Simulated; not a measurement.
# In3Sb: the cost of one run

Method: DFT PBE, scalar-relativistic, plane waves, PAW.

1 further run of the same task is left out (set aside as unsound or not needed).

### Step 1. The structure to begin with

It takes space group Pm-3m (No. 221, cubic). Conventional cell: a = 4.837 Å, b = 4.837 Å, c = 4.837 Å, α = 90.00°, β = 90.00°, γ = 90.00°. Around In (site symmetry 4/mmm) lie 8 In at 3.42 Å and 4 Sb at 3.42 Å. Sb (site symmetry m-3m) is surrounded by 12 In at 3.42 Å.

As a file:

```cif
data_structure
_symmetry_space_group_name_H-M 'P 1'
_symmetry_Int_Tables_number 1
_cell_length_a 4.8370
_cell_length_b 4.8370
_cell_length_c 4.8370
_cell_angle_alpha 90.000
_cell_angle_beta 90.000
_cell_angle_gamma 90.000
_cell_volume 113.17
loop_
_atom_site_label
_atom_site_type_symbol
_atom_site_fract_x
_atom_site_fract_y
_atom_site_fract_z
_atom_site_occupancy
In1 In 0.50000 0.50000 0.00000 1
In2 In 0.50000 0.00000 0.50000 1
In3 In 0.00000 0.50000 0.50000 1
Sb1 Sb 0.00000 0.00000 0.00000 1
```

It goes back to an entry of the Materials Project, which need not be the stable form.

It is the result of an earlier relaxation at this level (volume 28.29 Å³/atom; gap on the mesh: none (metal)).

### Step 2. What is varied

The energy is mapped over two homogeneous strains (x along [1 0 0], y along [0 1 0], z along [0 0 1] of the conventional cell).

The axes are (1) normal strain along x: 7 values from −15 to 15 %; (2) normal strain along y: 7 values from −15 to 15 %.

Nothing else is relaxed (symmetry fixes all fractional coordinates). Energies count from the relaxed crystal. Points are written as (first, second).

### Step 3. The run at (−10 %, −10 %)

Contents of input.yaml:

```yaml
crystal:
  lattice:
    - [4.3532658, 0.0, 0.0]
    - [0.0, 4.3532658, 0.0]
    - [0.0, 0.0, 4.836962]
  atoms:
    - { symbol: In, position: [0.5, 0.5, 0.0] }
    - { symbol: In, position: [0.5, 0.0, 0.5] }
    - { symbol: In, position: [0.0, 0.5, 0.5] }
    - { symbol: Sb, position: [0.0, 0.0, 0.0] }
basis:
  ecutwfc: 420
kpoints:
  mp_grid: { grid: [8, 8, 8] }
hamiltonian:
  xc: pbe
  pseudopotentials: { kind: paw, paw: { folder: soft_1 } }
scf:
  occupations: { method: gaussian, width: 0.15 }
output:
  forces: true
  stress: true
  eigenvalues: true
```

Started as:

```console
dft run input.yaml --threads 2 --pin off --max-ram 4096MiB --backend cpu --events-out ev --progress --plain --runs-dir out
```

Q: Estimate wall time and peak memory on 2 threads of Arm Neoverse N1, shared host.

About 12 s, with a peak of 0.45 GiB.
